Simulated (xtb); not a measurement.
# GFN0-xTB run of CH4AlNO (SMILES C1[NH][AlH][O]1)

What is the energy change on altering one bond length of CH4AlNO at GFN0-xTB? 

The results are computed with xtb 6.7.1.

19 further runs of the same task are left out: 19 set aside as unsound or not needed.

## 1. The structure to begin with

CH4AlNO: 8 atoms, total charge 0, spin state singlet. SMILES: `C1[NH][AlH][O]1`. The coordinates come from a PBE0-D4/def2-TZVP relaxation.

Bond lengths: C1–N2 1.466 Å, N2–Al3 1.758 Å, C1–O4 1.423 Å, Al3–O4 1.732 Å, C1–H5 1.099 Å, C1–H6 1.099 Å, N2–H7 1.002 Å, Al3–H8 1.569 Å. Some angles: C1–N2–Al3 87.4°, N2–C1–O4 102.5°, N2–Al3–O4 80.4°, C1–O4–Al3 89.8°, C1–N2–H7 120.2°, Al3–N2–H7 152.4°, N2–C1–H5 112.7°, N2–C1–H6 112.7°, O4–C1–H5 109.9°, O4–C1–H6 109.9°.

## 2. Energy and gradient at GFN0-xTB

Input file .CHRG:

```
0
```

Input file .UHF:

```
0
```

Input file start.xyz:

```xyz
8
start
C     -0.254000     0.762000    -0.440000
N      0.576900     0.253100     0.654700
Al     0.036100    -1.359500     0.209100
O     -0.820500    -0.429100    -0.975000
H      0.332400     1.276900    -1.213500
H     -1.052500     1.431000    -0.090700
H      1.107700     0.887000     1.221500
H      0.166000    -2.878600     0.578000
```

Started as:

```
$ xtb start.xyz --grad --json --gfn 0 --parallel 1 | tee xtb.out
```

Output:

```text
* xtb version 6.7.1
[...]
          :  # basis functions                  30          :
[...]
          :  # electrons                        22          :
[...]
 Zeroth order Hamiltonian       ...        0 min,  0.000 sec ( 11.343%)
[...]
         ::                     SUMMARY                     ::
         :::::::::::::::::::::::::::::::::::::::::::::::::::::
         :: total energy             -11.848349102562 Eh    ::
         :: gradient norm              0.037480658690 Eh/a0 ::
         :: HOMO-LUMO gap              4.175934243160 eV    ::
         ::.................................................::
         :: H0 energy                -11.810603007448 Eh    ::
         :: repulsion energy           0.100471117717 Eh    ::
         :: electrostat energy        -0.112452485809 Eh    ::
         :: -> Gsolv                   0.000000000000 Eh    ::
         ::    -> Gsasa                0.000000000000 Eh    ::
         ::    -> Gshift               0.000000000000 Eh    ::
         :: dispersion energy         -0.001557207384 Eh    ::
         :: short-range corr.         -0.024207519639 Eh    ::
         :: add. restraining           0.000000000000 Eh    ::
         :: total charge              -0.000000000000 e     ::
         :::::::::::::::::::::::::::::::::::::::::::::::::::::
[...]
        11        2.0000           -0.4193074             -11.4099 (HOMO)
        12                         -0.2658447              -7.2340 (LUMO)
[...]
     #   Z          covCN         q      C6AA      α(0)
     1   6 C        4.343     0.579    14.528     5.481
     2   7 N        2.554    -0.953    48.372    10.411
     3  13 Al       3.135     0.411   136.043    22.713
     4   8 O        1.585    -0.424    21.215     6.228
     5   1 H        0.923    -0.006     3.173     2.786
     6   1 H        0.923    -0.006     3.173     2.786
     7   1 H        0.861     0.390     0.497     1.104
     8   1 H        0.876     0.011     2.893     2.663
[...]
     #   Z sym  total        # sym  WBO       # sym  WBO       # sym  WBO
 ---------------------------------------------------------------------------
     1   6 C    3.925 --     4 O    1.005     6 H    0.973     5 H    0.973
                             2 N    0.964
     2   7 N    2.816 --     7 H    0.965     1 C    0.964     3 Al   0.808
     3  13 Al   2.533 --     8 H    0.884     4 O    0.826     2 N    0.808
     4   8 O    1.942 --     1 C    1.005     3 Al   0.826
     5   1 H    1.007 --     1 C    0.973
     6   1 H    1.007 --     1 C    0.973
     7   1 H    0.971 --     2 N    0.965
     8   1 H    0.915 --     3 Al   0.884
 ---------------------------------------------------------------------------
[...]
          | TOTAL ENERGY              -11.848349102562 Eh   |
          | GRADIENT NORM               0.037480658690 Eh/α |
          | HOMO-LUMO GAP               4.175934243160 eV   |
           -------------------------------------------------
[...]
```

Standard error:

```text
normal termination of xtb
```

Run time: 0.038 s. Hardware: 1 thread of Intel Xeon Platinum 8488C (Sapphire Rapids), shared host.

## 3. The distorted shape at the same level

Input file struc.tmol:

```
$coord
     -0.676363215622      3.736428854572     -1.389154681748  c
      0.893810221330      2.774747229750      0.679528506880  n
     -0.128153666868     -0.272625118821     -0.162533454253  al
     -1.746893065222      1.485576067530     -2.400158158422  o
      0.431772183859      4.709448836142     -2.850857839146  h
     -2.185309526135      5.000655631947     -0.729073346416  h
      1.896876848281      3.972644620150      1.750625274318  h
      0.313694536688     -5.439765622348      1.092261700034  h
$end
```

Started as:

```
$ xtb struc.tmol --grad --gfn0 > struc.out 2> xtb.err
```

Output, cut to the lines that bear on the results:

```text
* xtb version 6.7.1
[...]
[WARNING] Please study the warnings concerning your input carefully
-1- prog_main_parseArguments: The use of '--gfn0' is discouraged, please use '--gfn 0' next time
########################################################################
[...]
          :  # basis functions                  30          :
[...]
          :  # electrons                        22          :
[...]
 Zeroth order Hamiltonian       ...        0 min,  0.000 sec ( 11.752%)
[...]
         ::                     SUMMARY                     ::
         :::::::::::::::::::::::::::::::::::::::::::::::::::::
         :: total energy             -11.768347560493 Eh    ::
         :: gradient norm              0.058473524555 Eh/a0 ::
         :: HOMO-LUMO gap              2.239423998719 eV    ::
         ::.................................................::
         :: H0 energy                -11.719891620458 Eh    ::
         :: repulsion energy           0.095664289641 Eh    ::
         :: electrostat energy        -0.118320743510 Eh    ::
         :: -> Gsolv                   0.000000000000 Eh    ::
         ::    -> Gsasa                0.000000000000 Eh    ::
         ::    -> Gshift               0.000000000000 Eh    ::
         :: dispersion energy         -0.001591966526 Eh    ::
         :: short-range corr.         -0.024207519639 Eh    ::
         :: add. restraining           0.000000000000 Eh    ::
         :: total charge              -0.000000000000 e     ::
         :::::::::::::::::::::::::::::::::::::::::::::::::::::
[...]
        11        2.0000           -0.4191934             -11.4068 (HOMO)
        12                         -0.3368960              -9.1674 (LUMO)
[...]
          | TOTAL ENERGY              -11.768347560493 Eh   |
          | GRADIENT NORM               0.058473524555 Eh/α |
          | HOMO-LUMO GAP               2.239423998719 eV   |
           -------------------------------------------------
[...]
```

Standard error:

```text
normal termination of xtb
```

Wall time 0.043 s (1 thread of Intel Xeon Platinum 8488C (Sapphire Rapids), shared host).

## 4. Results

At GFN0-xTB:

| quantity | value |
| --- | --- |
| first shape: total energy | -11.84835 Eh |
| first shape: dipole moment | 1.66 D |
| first shape: HOMO energy | -11.41 eV |
| first shape: LUMO energy | -7.23 eV |
| first shape: HOMO–LUMO gap | 4.18 eV |
| first shape: dispersion energy | -4.09 kJ/mol |
| first shape: largest force on an atom | 1.411 eV/Å |
| first shape: mean polarisability (D4 model) | 54.2 bohr³ |
| distorted shape: total energy | -11.76835 Eh |
| distorted shape: dipole moment | 6.26 D |
| distorted shape: HOMO energy | -11.41 eV |
| distorted shape: LUMO energy | -9.17 eV |
| distorted shape: HOMO–LUMO gap | 2.24 eV |
| distorted shape: dispersion energy | -4.18 kJ/mol |
| distorted shape: largest force on an atom | 2.095 eV/Å |
| distorted shape: mean polarisability (D4 model) | 60.2 bohr³ |
| energy change with the Al3–H8 bond stretched from 1.569 to 2.824 Å | 2.177 eV |

In words: With the Al3–H8 bond stretched from 1.569 to 2.824 Å the energy rises by 2.18 eV (210 kJ/mol). The first shape isn't relaxed at this level, so the change isn't measured from a minimum. The largest force (first shape) is 1.41 eV/Å: the shape isn't a stationary point for this species at this level.
